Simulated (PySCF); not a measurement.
# CH4F2GeO (SMILES [CH3][Ge]([OH])([F])[F]): MP2/aug-pc-1

What is the vertical singlet–triplet gap of CH4F2GeO at MP2/aug-pc-1? The job is set up through a Python script.

Program for the calculation: PySCF 2.14.0.

## (1) The structure to begin with

CH4F2GeO: 9 atoms, total charge 0, spin state singlet. As SMILES, `[CH3][Ge]([OH])([F])[F]`. Geometry: relaxed at PBE0-D4/def2-TZVP. This is one conformer, not always the lowest.

Bond lengths: C1–Ge2 1.911 Å, Ge2–O3 1.747 Å, Ge2–F4 1.727 Å, Ge2–F5 1.727 Å, C1–H6 1.090 Å, C1–H7 1.090 Å, C1–H8 1.089 Å, O3–H9 0.961 Å. Some angles: C1–Ge2–O3 112.4°, C1–Ge2–F4 112.2°, C1–Ge2–F5 112.3°, O3–Ge2–F4 108.3°, O3–Ge2–F5 108.3°, F4–Ge2–F5 102.8°, Ge2–C1–H6 109.4°, Ge2–C1–H7 109.4°, Ge2–C1–H8 109.3°, Ge2–O3–H9 113.6°.

## (2) The energy at MP2/aug-pc-1

Input file calc.py:

```python
from pyscf import gto, mp

mol = gto.M(
    atom=[
    ('C', (-1.292100, -0.309800, -0.204900)),
    ('Ge', (0.541800, 0.224100, -0.136700)),
    ('O', (1.320900, -0.255100, 1.352300)),
    ('F', (1.456300, -0.410400, -1.456600)),
    ('F', (0.734400, 1.929700, -0.324500)),
    ('H', (-1.832900, 0.147500, 0.623100)),
    ('H', (-1.356100, -1.394600, -0.126400)),
    ('H', (-1.727300, 0.014500, -1.149400)),
    ('H', (2.243600, 0.007700, 1.405900)),
],
    verbose=4,
    basis='aug-pc-1',
    max_memory=1860,
    spin=0,
)

myscf = mol.RHF()
myscf.conv_tol = 1e-10
myscf.kernel()
if not myscf.converged:
    myscf = myscf.newton().run(myscf.mo_coeff, myscf.mo_occ)

pt = mp.MP2(myscf, frozen=13).run()
etot = pt.e_tot
print('E(%s) = %.9f' % ('MP2', etot))
```

Command:

```console
$ OMP_NUM_THREADS=1 python calc.py
```

The log of the run:

```text
PySCF version 2.14.0

[... 65 lines left out ...]
converged SCF energy = -2389.24908067305
[... 1 line left out ...]
******** <class 'pyscf.mp.mp2.RMP2'> ********
nocc = 21, nmo = 151
frozen orbitals 13
E(RMP2) = -2390.09832401298  E_corr = -0.849243339936205
E(SCS-RMP2) = -2390.07020610993  E_corr = -0.821125436884981
E_corr(same-spin) = -0.228422966582844
E_corr(oppo-spin) = -0.620820373353361
E(MP2) = -2390.098324013
```

It took 14 s on 1 thread of Arm Neoverse V2, shared host; peak memory 1.1 GiB.

## (3) The triplet, same level

Input file job.py:

```python
from pyscf import gto, scf, mp

system = gto.M(
    atom='''
C     -2.441715    -0.585437    -0.387205
Ge     1.023854     0.423488    -0.258326
O      2.496139    -0.482069     2.555477
F      2.752008    -0.775544    -2.752575
F      1.387815     3.646605    -0.613216
H     -3.463679     0.278735     1.177488
H     -2.562658    -2.635412    -0.238861
H     -3.264124     0.027401    -2.172051
H      4.239790     0.014551     2.656766
''',
    charge=0,
    unit='bohr',
    basis='aug-pc-1',
    max_memory=1860,
    verbose=4,
    spin=2,
)

myscf = scf.UHF(system)
myscf.conv_tol = 1e-10
myscf.kernel()
if not myscf.converged:
    myscf = myscf.newton().run(myscf.mo_coeff, myscf.mo_occ)

pt = mp.MP2(myscf, frozen=13).run()
e_final = pt.e_tot
print('E = %.10f Eh' % e_final)
```

Command:

```console
$ OMP_NUM_THREADS=1 python job.py
```

The log of the run:

```text
PySCF version 2.14.0

[... 56 lines left out ...]
[... the frontier-level lines of each cycle are left out ...]
[... 17 lines left out ...]
[... 17 lines left out ...]
[... 17 lines left out ...]
[... 17 lines left out ...]
[... 17 lines left out ...]
[... 17 lines left out ...]
[... 5 lines left out ...]

cycle= 22 E= -2388.92367937387  delta_E= -1.11e-10  |g|= 2.55e-06  |ddm|= 8.26e-05


cycle= 23 E= -2388.92367937392  delta_E= -4.27e-11  |g|= 1.35e-06  |ddm|= 4.35e-05


Extra cycle  E= -2388.92367937393  delta_E= -1.46e-11  |g|= 1.02e-06  |ddm|= 9.56e-06
converged SCF energy = -2388.92367937393  <S^2> = 2.0098158  2S+1 = 3.0065367

******** <class 'pyscf.mp.ump2.UMP2'> ********
nocc = (np.int64(22), np.int64(20)), nmo = (151, 151)
frozen orbitals 13
E(UMP2) = -2389.77529325049  E_corr = -0.85161387656427
E(SCS-UMP2) = -2389.74187657287  E_corr = -0.818197198936619
E_corr(same-spin) = -0.235083984162121
E_corr(oppo-spin) = -0.616529892402149
E = -2389.7752932505 Eh
```

Run time: 61 s. Hardware: 1 thread of Arm Neoverse V2, shared host; peak memory 1.6 GiB.

## (4) Results

At MP2/aug-pc-1, 13 core orbitals frozen:

```
                                                           quantity           value
                                              singlet: total energy  -2390.09832 Eh
                      singlet: dipole moment (Hartree–Fock density)          2.17 D
                       singlet: HOMO energy (Hartree–Fock orbitals)       -13.84 eV
                       singlet: LUMO energy (Hartree–Fock orbitals)         0.70 eV
                     singlet: HOMO–LUMO gap (Hartree–Fock orbitals)        14.55 eV
              singlet: correlation energy (13 core orbitals frozen)      -849.2 mEh
                                              triplet: total energy  -2389.77529 Eh
                      triplet: dipole moment (Hartree–Fock density)          0.93 D
triplet: HOMO energy (Hartree–Fock orbitals) (highest over α and β)        -3.74 eV
              triplet: correlation energy (13 core orbitals frozen)      -851.6 mEh
                         triplet: ⟨S²⟩ of the reference determinant           2.010
                   vertical energy of the triplet above the singlet        8.790 eV
```

In words: At this shape the triplet lies 8.79 eV (848 kJ/mol) above the singlet.
